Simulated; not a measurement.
# An O vacancy in alpha-quartz SiO2, 71 atoms, charge +2, part 2 of 4

unnamed code, PAW. Earlier steps stand in the parts before.

## 3. Single point with HSE06

Contents of in.yaml:

```yaml
crystal:
  lattice:
    - [9.901639, 0.000000, 0.000000]
    - [-4.950819, 8.575071, 0.000000]
    - [0.000000, 0.000000, 10.885880]
  atoms:
    - { symbol: Si, position: [0.246004, 0.010721, 0.161390] }
    - { symbol: Si, position: [0.234110, 0.986805, 0.673041] }
    - { symbol: Si, position: [0.242379, 0.514415, 0.164337] }
    - { symbol: Si, position: [0.213105, 0.498709, 0.683409] }
    - { symbol: Si, position: [0.730080, 0.003679, 0.172528] }
    - { symbol: Si, position: [0.732034, 0.991646, 0.667420] }
    - { symbol: Si, position: [0.756528, 0.520462, 0.159112] }
    - { symbol: Si, position: [0.730995, 0.490815, 0.660600] }
    - { symbol: Si, position: [0.009104, 0.244193, 0.327725] }
    - { symbol: Si, position: [0.988090, 0.221567, 0.845635] }
    - { symbol: Si, position: [0.015240, 0.748631, 0.335462] }
    - { symbol: Si, position: [0.986939, 0.728796, 0.833756] }
    - { symbol: Si, position: [0.581394, 0.196180, 0.251531] }
    - { symbol: Si, position: [0.494696, 0.235554, 0.833506] }
    - { symbol: Si, position: [0.503569, 0.737487, 0.339246] }
    - { symbol: Si, position: [0.490538, 0.735689, 0.833942] }
    - { symbol: Si, position: [0.267559, 0.274426, 0.001182] }
    - { symbol: Si, position: [0.198331, 0.244282, 0.523369] }
    - { symbol: Si, position: [0.254685, 0.766941, 0.995228] }
    - { symbol: Si, position: [0.264561, 0.759065, 0.506109] }
    - { symbol: Si, position: [0.761912, 0.276326, 0.002845] }
    - { symbol: Si, position: [0.775349, 0.258990, 0.499402] }
    - { symbol: Si, position: [0.755508, 0.770008, 0.998035] }
    - { symbol: Si, position: [0.768939, 0.761672, 0.499175] }
    - { symbol: O, position: [0.226468, 0.155993, 0.116869] }
    - { symbol: O, position: [0.205773, 0.120825, 0.605731] }
    - { symbol: O, position: [0.211131, 0.648604, 0.110903] }
    - { symbol: O, position: [0.187245, 0.626740, 0.613366] }
    - { symbol: O, position: [0.687231, 0.153719, 0.135333] }
    - { symbol: O, position: [0.707741, 0.126775, 0.604691] }
    - { symbol: O, position: [0.708664, 0.644215, 0.109411] }
    - { symbol: O, position: [0.698410, 0.619999, 0.597861] }
    - { symbol: O, position: [0.400559, 0.069054, 0.249249] }
    - { symbol: O, position: [0.359388, 0.069054, 0.781560] }
    - { symbol: O, position: [0.377991, 0.581937, 0.268069] }
    - { symbol: O, position: [0.353642, 0.570583, 0.780385] }
    - { symbol: O, position: [0.877115, 0.086231, 0.263550] }
    - { symbol: O, position: [0.860579, 0.064424, 0.777293] }
    - { symbol: O, position: [0.886741, 0.592754, 0.264909] }
    - { symbol: O, position: [0.855032, 0.567031, 0.772255] }
    - { symbol: O, position: [0.427325, 0.306339, 0.934702] }
    - { symbol: O, position: [0.426065, 0.775826, 0.455372] }
    - { symbol: O, position: [0.419012, 0.802372, 0.935382] }
    - { symbol: O, position: [0.945114, 0.287653, 0.450936] }
    - { symbol: O, position: [0.907681, 0.259491, 0.962041] }
    - { symbol: O, position: [0.935120, 0.794820, 0.445126] }
    - { symbol: O, position: [0.916180, 0.797196, 0.936272] }
    - { symbol: O, position: [0.143156, 0.206537, 0.385277] }
    - { symbol: O, position: [0.127723, 0.199654, 0.899667] }
    - { symbol: O, position: [0.143893, 0.711223, 0.392557] }
    - { symbol: O, position: [0.115726, 0.693027, 0.894078] }
    - { symbol: O, position: [0.661709, 0.196502, 0.378657] }
    - { symbol: O, position: [0.624775, 0.206775, 0.903227] }
    - { symbol: O, position: [0.645522, 0.714709, 0.386488] }
    - { symbol: O, position: [0.619893, 0.703215, 0.895731] }
    - { symbol: O, position: [0.081715, 0.382438, 0.229554] }
    - { symbol: O, position: [0.054045, 0.363394, 0.745297] }
    - { symbol: O, position: [0.094178, 0.892998, 0.239555] }
    - { symbol: O, position: [0.067017, 0.858804, 0.725560] }
    - { symbol: O, position: [0.604880, 0.363320, 0.213067] }
    - { symbol: O, position: [0.569136, 0.352330, 0.717636] }
    - { symbol: O, position: [0.572335, 0.884892, 0.242476] }
    - { symbol: O, position: [0.566544, 0.859816, 0.722350] }
    - { symbol: O, position: [0.289693, 0.437628, 0.053008] }
    - { symbol: O, position: [0.263381, 0.413397, 0.574171] }
    - { symbol: O, position: [0.274295, 0.930779, 0.042404] }
    - { symbol: O, position: [0.300781, 0.923762, 0.566240] }
    - { symbol: O, position: [0.816333, 0.450592, 0.048234] }
    - { symbol: O, position: [0.792091, 0.418193, 0.553486] }
    - { symbol: O, position: [0.770631, 0.931712, 0.055417] }
    - { symbol: O, position: [0.799110, 0.922308, 0.563901] }
  symmetry: { detect: false }
kpoints:
  mp_grid: { grid: [1, 1, 1], shift: [0.25, 0.25, 0.25] }
hamiltonian:
  xc: hse06
total_charge: 2
scf:
  occupations: { method: fermi_dirac, width: 0.01 }
output:
  forces: true
  eigenvalues: true
  populations: true
  charged_corrections: { epsilon: 4.5 }
  eigenstates: { kpoints: [[0.25, 0.25, 0.25]], e_range: [-6.0, 6.0], localisation: true }
```

On the command line:

```
$ dft run in.yaml --threads 4 --pin off --max-ram 38950MiB --runs-dir r --events-out ev --progress --plain --backend cuda --devices 0, --max-vram 37GiB
```

Standard output:

```text
Pseudopotentials: kind: paw
Functional definition: HSE06
  parameter a = 0.25
  parameter omega = 0.11/bohr
  exchange = pbe_x - a*pbe_x_sr(omega) + a*exact_x_sr(omega)
  correlation = pbe_c
Crystal: 71 atoms, lattice volume = 924.290 Å³
Basis set: ecut = 420 eV, 18049 PW (Γ), exchange–correlation on 144×144×150 points (8 copies of the dense FFT grid, shifted against one another)
Bands: 259, of which v1, the nominal top of the filled ones, is band 188 counted from 1 (187 counted from 0)
Symmetry: 1 space group operations
k-points: 1
Non-local potential: Si, projectors of the file, l = 0: 2, l = 1: 2, l = 2: 2
Non-local potential: O, projectors of the file, l = 0: 2, l = 1: 2, l = 2: 1
PAW form: soft (Blöchl's): semilocal exchange-correlation on the pseudo side does not see the compensation charge
PAW frozen core: Si, regenerated for the run's functional, and the local potential with it (the file was generated under x = pbe(κ = 0.804, μ = 0.2195149727645171), c = pbe(β = 0.06672455060314922))
PAW frozen core: O, regenerated for the run's functional, and the local potential with it (the file was generated under x = pbe(κ = 0.804, μ = 0.2195149727645171), c = pbe(β = 0.06672455060314922))
PAW one-centre angular grid: Si, 110 points (default); XC on 64 Gauss nodes
PAW one-centre angular grid: O, 110 points (default); XC on 96 Gauss nodes
Initial density: superposition of atomic densities (neutral atoms scaled as one to the charged cell's electrons: chi_scale 0, normalization atom), corrected by the library's trained network
Initial wavefunctions: pseudopotential atomic-orbital guess
Functional: x = pbe(κ = 0.804, μ = 0.2195149727645171), c = pbe(β = 0.06672455060314922), warm-up for x = pbe(κ = 0.804, μ = 0.2195149727645171) + 0.25 (exact − pbe) at short range (hse, ω = 0.20786987370883472 Å⁻¹), c = pbe(β = 0.06672455060314922); HSE06 as pw.x's `hse` composes it (authors' and Libxc's form: `xc: wpbeh`)
SCF iter   1: F=—  HF=-42016.186011 eV  |F-HF|=—  |Δ(HF+E_count)|=         —  Δρ=1.05e-2  dr2=8.76e-1  ethr=1.77e-3  ⟨swp⟩=18.0  Hψ=1522  notcnv=0
preconditioner: auto → none  [insulator: Δε(μ)=5.165 eV  Ē_g=16.728 eV  σ=0.010 eV  W_gap=1.00  n_scr=212 (ndim 8)  ℏωp=23.7 eV  f_vac=0.127  D(μ)=0.00/eV (n_scr^D=0)]
SCF iter   2: F=—  HF=-42015.992502 eV  |F-HF|=—  |Δ(HF+E_count)|=   1.94e-1  Δρ=4.59e-3  dr2=1.28e-1  ethr=2.33e-4  ⟨swp⟩=14.0  Hψ=866  notcnv=0  defer=1
iter 3 solved again at ethr=1.40e-6 eV; its pass at ethr=3.41e-5 eV (dr2=5.27e-3 eV) is discarded
SCF iter   3: F=—  HF=-42015.958114 eV  |F-HF|=—  |Δ(HF+E_count)|=   3.44e-2  Δρ=8.34e-4  dr2=4.97e-3  ethr=1.40e-6  ⟨swp⟩=5.0  Hψ=1398  notcnv=0  defer=14
SCF iter   4: F=—  HF=-42015.962301 eV  |F-HF|=—  |Δ(HF+E_count)|=   4.19e-3  Δρ=6.39e-4  dr2=3.22e-3  ethr=1.32e-6  ⟨swp⟩=14.0  Hψ=881  notcnv=0  defer=4
SCF iter   5: F=-42015.961474 eV  HF=-42015.961524 eV  |F-HF|=4.98e-5  |Δ(HF+E_count)|=   7.77e-4  Δρ=1.19e-4  dr2=1.10e-4  ethr=8.56e-7  ⟨swp⟩=9.0  Hψ=716  notcnv=0  defer=2
SCF 1 stopped early in 5 iterations: F = -42015.961474 eV  dr2 = 1.10e-4
Initial density: handed on by an earlier stage of this run
Initial wavefunctions: those handed on with the density
Functional: x = pbe(κ = 0.804, μ = 0.2195149727645171) + 0.25 (exact − pbe) at short range (hse, ω = 0.20786987370883472 Å⁻¹), c = pbe(β = 0.06672455060314922); HSE06 as pw.x's `hse` composes it (authors' and Libxc's form: `xc: wpbeh`)
Exchange kernel: α = 0.2500, screened, ω = 0.2079 Å⁻¹, Wigner–Seitz truncation, v(0) = 895.0449 eV·Å³, q-mesh 1×1×1, nearest image of the exchange supercell L = 9.90 Å, pair-density grid 45×45×54, without the augmentation charges, whose exchange is taken in its separable form (sized by the pseudopotential files, 60×60×75 at the most)
Frozen-core exchange: fock
SCF iter   1: F=—  HF=-42024.036125 eV  |F-HF|=—  |Δ(HF+E_count)|=         —  Δρ=6.91e-3  dr2=3.55e-1  ethr=2.92e-7  ⟨swp⟩=14.0  Hψ=1585  notcnv=0
preconditioner: auto → none  [insulator: Δε(μ)=6.740 eV  Ē_g=19.150 eV  σ=0.010 eV  W_gap=1.00  n_scr=212 (ndim 8)  ℏωp=23.7 eV  f_vac=0.136  D(μ)=0.00/eV (n_scr^D=0)]
SCF iter   2: F=—  HF=-42023.917187 eV  |F-HF|=—  |Δ(HF+E_count)|=   1.19e-1  Δρ=3.10e-3  dr2=5.27e-2  ethr=2.92e-7  ⟨swp⟩=6.0  Hψ=1118  notcnv=0
SCF iter   3: F=—  HF=-42024.028045 eV  |F-HF|=—  |Δ(HF+E_count)|=   1.11e-1  Δρ=9.10e-4  dr2=7.24e-3  ethr=2.92e-7  ⟨swp⟩=6.0  Hψ=1108  notcnv=0
SCF iter   4: F=—  HF=-42024.026414 eV  |F-HF|=—  |Δ(HF+E_count)|=   1.63e-3  Δρ=4.19e-4  dr2=1.89e-3  ethr=2.92e-7  ⟨swp⟩=5.0  Hψ=995  notcnv=0
SCF iter   5: F=—  HF=-42024.025995 eV  |F-HF|=—  |Δ(HF+E_count)|=   4.19e-4  Δρ=6.81e-5  dr2=9.09e-5  ethr=2.92e-7  ⟨swp⟩=3.0  Hψ=583  notcnv=0
SCF iter   6: F=-42024.026862 eV  HF=-42024.026878 eV  |F-HF|=1.56e-5  |Δ(HF+E_count)|=   8.83e-4  Δρ=7.12e-5  dr2=2.96e-5  ethr=4.90e-9  ⟨swp⟩=7.0  Hψ=1055  notcnv=0
SCF 2 stopped early in 6 iterations: F = -42024.026862 eV  dr2 = 2.96e-5
  Residual-converged pass: ⟨swp⟩=3.0  Hψ=589  notcnv=0  max |occ|·‖R‖ = 3.4e-6 eV (tolerance 6.7e-6 eV)  dr2=2.96e-5  dr2_onsite=1.52e-6  max |Δocc| = 0.0e0
hybrid outer 1: dexx = +1.339e-1 eV, tail = 1.76e-4 eV
SCF iter   1: F=—  HF=-42024.025401 eV  |F-HF|=—  |Δ(HF+E_count)|=         —  Δρ=3.10e-5  dr2=6.09e-6  ethr=2.35e-7  ⟨swp⟩=17.0  Hψ=717  notcnv=0
preconditioner: auto → none  [insulator: Δε(μ)=6.633 eV  Ē_g=19.123 eV  σ=0.010 eV  W_gap=1.00  n_scr=212 (ndim 8)  ℏωp=23.7 eV  f_vac=0.146  D(μ)=0.00/eV (n_scr^D=0)]
SCF iter   2: F=—  HF=-42024.025401 eV  |F-HF|=—  |Δ(HF+E_count)|=   3.51e-7  Δρ=1.44e-5  dr2=8.46e-7  ethr=1.27e-9  ⟨swp⟩=4.0  Hψ=631  notcnv=0
SCF iter   3: F=—  HF=-42024.025402 eV  |F-HF|=—  |Δ(HF+E_count)|=   1.40e-6  Δρ=8.50e-6  dr2=3.67e-7  ethr=1.86e-10  ⟨swp⟩=9.0  Hψ=820  notcnv=0  defer=4
SCF iter   4: F=—  HF=-42024.025402 eV  |F-HF|=—  |Δ(HF+E_count)|=   2.53e-8  Δρ=2.75e-6  dr2=4.97e-8  ethr=9.41e-11  ⟨swp⟩=6.0  Hψ=609  notcnv=0  defer=1
SCF iter   5: F=-42024.025402 eV  HF=-42024.025402 eV  |F-HF|=5.97e-10  |Δ(HF+E_count)|=   3.28e-9  Δρ=9.32e-7  dr2=7.38e-9  ethr=9.81e-12  ⟨swp⟩=6.0  Hψ=643  notcnv=0
SCF 3 converged in 5 iterations: F = -42024.025402 eV  dr2 = 7.38e-9
  Residual-converged pass: ⟨swp⟩=2.0  Hψ=447  notcnv=0  max |occ|·‖R‖ = 2.5e-6 eV (tolerance 2.6e-6 eV)  dr2=7.38e-9  dr2_onsite=1.18e-10  max |Δocc| = 0.0e0
[... from here the SCF cycle lines were not kept, up to the last twenty ...]
hybrid outer 2: dexx = +1.565e-6 eV, tail = 3.21e-8 eV, Δε = 2.40e-3 eV (about 3.91e-5 eV left of the loop's levels), ΔF = 3.81e-3 eV/Å (tail 3.03e-4)
NSCF: frozen V_eff on 1 k-points
hybrid SCF converged: 2 outer / 11 inner (+5 warm-up), last move |dexx| = 1.56e-6 eV, tail = 3.21e-8 eV
Stability not checked: this state was not tested for a lower state beside it, because the functional holds exact exchange (a hybrid, or Hartree-Fock), whose exchange loop this test does not read (fock_operator; see scf.lower_state_search)
Free energy (F): -42024.025403 eV
Harris-Foulkes:  -42024.025403 eV  (|F-HF|=5.97e-10)
Internal energy: -42024.025403 eV  (E = F + TS)
E sigma→0 (E₀):  -42024.025403 eV
Fermi energy:    4.342263 eV
--- Per-component energies (eV) ---
  E_band       = -2396.927236
  E_kinetic    = 9487.627389
  E_local      = -24156.321499  (includes V_loc(G=0)·N_el)
  E_nonlocal   = 2759.377510
  E_hartree    = 8796.871709
  E_xc         = -3866.458951
  E_vxc        = -4444.448687  (∫ρ·V_xc dr)
  E_exx        = -1079.787009  (= α·E_x^exact, valence–valence)
  E_paw        = -19658.128266  (= ΣΔE_a)
  E_vpaw       = -1477.451351  (= ΣTr[D̂ρ^β])
  E_aug_tail   = 0.120557  (compensation charges beyond the density's cutoff)
  E_ewald      = -14304.655046
  E_core_change = -2.671806  (= ΣΔE_core)
  E_smearing   = -0.000000  (= −TS)
  E_closure    = 0.000009  (closes the sum)
  E_deformation_potential = 23.141600  (in the stress; not in F)
  Σ components = -42024.025403   (vs F -42024.025403, Δ=-7.28e-12)
--- Forces (eV/Å), atoms counted from 1 ---
  atom   1  Si    -0.05974515    -0.00339332     0.02204857
  atom   2  Si    -0.00225113     0.03983415    -0.00598025
  atom   3  Si    -0.00719259    -0.01439940     0.00508349
  atom   4  Si    -0.00053040     0.03761724    -0.00169334
  atom   5  Si     0.07499171    -0.09963601     0.04840219
  atom   6  Si    -0.03427944    -0.01788637     0.00703516
  atom   7  Si    -0.01968465     0.01900592     0.03916721
  atom   8  Si    -0.03883277    -0.01492946    -0.00394143
  atom   9  Si     0.03377033    -0.01408598    -0.05673348
  atom  10  Si     0.00532042    -0.04560749     0.03858383
  atom  11  Si     0.01235718    -0.01703887     0.00963282
  atom  12  Si     0.02040502    -0.00884272    -0.04120689
  atom  13  Si    -0.15291693     0.01523721     0.16759544
  atom  14  Si    -0.01797800    -0.03186800    -0.03031618
  atom  15  Si     0.01797276    -0.04426968     0.01534899
  atom  16  Si     0.02419892    -0.02066168    -0.00897088
  atom  17  Si     0.01138856     0.03315709     0.00890572
  atom  18  Si     0.23687814    -0.00305905    -0.02121310
  atom  19  Si    -0.01528595     0.02589818     0.00562492
  atom  20  Si     0.01338710     0.02901909    -0.00861607
  atom  21  Si     0.08652047     0.04664744    -0.11808301
  atom  22  Si    -0.01416495     0.01154306     0.03773000
  atom  23  Si    -0.00199660    -0.04006198    -0.03417292
  atom  24  Si     0.00942118     0.00064916    -0.00724539
  atom  25  O      0.18614200    -0.04934898    -0.19078569
  atom  26  O     -0.10651282     0.20328987    -0.19522906
  atom  27  O      0.20910794    -0.01739355    -0.16486244
  atom  28  O      0.25884218    -0.00815586    -0.06485682
  atom  29  O     -0.00728770     0.04080098     0.04103693
  atom  30  O      0.22755842     0.02821576    -0.12998360
  atom  31  O      0.24451503    -0.00476203    -0.14574733
  atom  32  O      0.22493228     0.03995866    -0.09397104
  atom  33  O      0.05356107     0.19083416    -0.21785743
  atom  34  O     -0.09756130     0.15659864    -0.15833176
  atom  35  O     -0.13307026     0.17932726    -0.07457207
  atom  36  O     -0.17166834     0.17047666    -0.14183822
  atom  37  O     -0.17009317     0.14743034    -0.07812873
  atom  38  O     -0.09895884     0.18856967    -0.10519831
  atom  39  O     -0.12975219     0.14959765    -0.11144630
  atom  40  O     -0.09958763     0.16625470    -0.12850485
  atom  41  O     -0.07331481    -0.22211202    -0.08683060
  atom  42  O     -0.11776674    -0.12697728    -0.17933589
  atom  43  O     -0.07997302    -0.21680287    -0.10037644
  atom  44  O     -0.14232445    -0.16203215    -0.19861822
  atom  45  O     -0.19572159    -0.03012618    -0.17412860
  atom  46  O     -0.10416560    -0.17406161    -0.13995640
  atom  47  O     -0.10652582    -0.19930505    -0.07979802
  atom  48  O     -0.22417702     0.21066541     0.42075639
  atom  49  O     -0.12242930     0.20911567     0.09846596
  atom  50  O     -0.11316538     0.18665662     0.15132330
  atom  51  O     -0.08400975     0.23975944     0.11497894
  atom  52  O     -0.03494705     0.12365877    -0.11813837
  atom  53  O     -0.02283517     0.23193953     0.14636254
  atom  54  O     -0.12713803     0.15150879     0.16083899
  atom  55  O     -0.08000855     0.22357818     0.11829134
  atom  56  O      0.18939177    -0.07537874     0.13036766
  atom  57  O      0.24651139    -0.01144076     0.08092233
  atom  58  O      0.20771224    -0.06328266     0.02058626
  atom  59  O      0.23469082    -0.00677401     0.13783917
  atom  60  O      0.34453649    -0.08697816    -0.02813747
  atom  61  O      0.17262643     0.03223036     0.14725675
  atom  62  O      0.29002897    -0.00700107     0.01585589
  atom  63  O      0.21394414     0.01319201     0.14951749
  atom  64  O     -0.08413279    -0.17230132     0.15494406
  atom  65  O     -0.13297953    -0.40053150     0.03554947
  atom  66  O     -0.02507163    -0.16665396     0.20367273
  atom  67  O     -0.14444177    -0.20750409     0.12504184
  atom  68  O     -0.15868067    -0.28580260     0.16404977
  atom  69  O     -0.07357495    -0.18343432     0.11559889
  atom  70  O     -0.08522421    -0.12338591     0.21179626
  atom  71  O     -0.13864600    -0.16493985     0.09455047
  max |Σ_I F_I| component: 1.08e-4 eV/Å
--- Charged-cell corrections in eV (Makov–Payne, q = +2.000 e, ε = 4.500) ---
  F (periodic)     = -42024.025403  (uncorrected; the corrections below are reported, never added to it)
  E_corr1          = +1.861397  (monopole, q²α_M/2εL)
  F Makov-Payne    = -42022.164006  (F + E_corr1; no measured alignment; for a localised charge, not one spread in a band: unchecked)
--- Band table (eV) ---
  k-point 0: bands = [... 176 lower levels ..., "0.5289", "0.6028", "0.6574", "0.6790", "0.7085", "0.7570", "0.8068", "0.8474", "0.9123", "0.9617", "1.0135", "1.0245", "7.6572", "8.3321", "9.1205", "9.9427", "10.3030", "10.4112", "10.6756", "10.9948", "11.1034", "11.2774", "11.3072", "11.5032", ... 59 higher levels ...]
--- Löwdin populations: 71 sites ---
  site symbol       q [e]
     0     Si      2.1337
     1     Si      2.1164
     2     Si      2.1299
     3     Si      2.1311
     4     Si      2.1392
     5     Si      2.1405
     6     Si      2.1345
     7     Si      2.1300
     8     Si      2.1341
     9     Si      2.1384
    10     Si      2.1309
    11     Si      2.1364
    12     Si      2.1483
    13     Si      2.1288
    14     Si      2.1315
    15     Si      2.1327
    16     Si      2.1344
    17     Si      2.0587
    18     Si      2.1423
    19     Si      2.1318
    20     Si      2.1452
    21     Si      2.1275
    22     Si      2.1321
    23     Si      2.1377
    24      O      6.8094
    25      O      6.7700
    26      O      6.8087
    27      O      6.8039
    28      O      6.7457
    29      O      6.8062
    30      O      6.7996
    31      O      6.8115
    32      O      6.7933
    33      O      6.8032
    34      O      6.8105
    35      O      6.8032
    36      O      6.7961
    37      O      6.8101
    38      O      6.8092
    39      O      6.8123
    40      O      6.8089
    41      O      6.8082
    42      O      6.8124
    43      O      6.8136
    44      O      6.7994
    45      O      6.8139
    46      O      6.8051
    47      O      6.7475
    48      O      6.8089
    49      O      6.8093
    50      O      6.8102
    51      O      6.8044
    52      O      6.7979
    53      O      6.8121
    54      O      6.8058
    55      O      6.8037
    56      O      6.8077
    57      O      6.8096
    58      O      6.8057
    59      O      6.7902
    60      O      6.8132
    61      O      6.8051
    62      O      6.8069
    63      O      6.8087
    64      O      6.7656
    65      O      6.8157
    66      O      6.8031
    67      O      6.7926
    68      O      6.8051
    69      O      6.7905
    70      O      6.8189
  spilling = 0.013727 (of n_electrons = 376.000000)
```

Wall time 18 s (1 × NVIDIA H100 80GB HBM3 with 4 threads of AMD EPYC 7R13, shared host); peak host memory 2.5 GiB.

At the single k point (¼, ¼, ¼) the filled levels end at 1.024 eV and the empty ones begin at 7.657 eV, a spacing of 6.63 eV.

The states next to the gap (eigenstates.tsv), from the top filled level:

```
level (eV)  spin  filling  atoms sharing it  main element  its share  largest atom
     -0.27  both     2.00              23.8             O       0.96    O50 (0.10)
     -0.22  both     2.00              24.8             O       0.96             –
     -0.18  both     2.00              29.6             O       0.96             –
     -0.11  both     2.00              28.3             O       0.96             –
     -0.06  both     2.00              25.1             O       0.96             –
     -0.01  both     2.00              24.6             O       0.97             –
      0.00  both     2.00              20.6             O       0.97    O43 (0.10)
      6.63  both     0.00               4.6             O       0.53   Si18 (0.42)
```

The largest force by HSE06 is 0.52 eV/Å, on O48: the geometry is not this level's minimum.

[end of part 2 of 4]
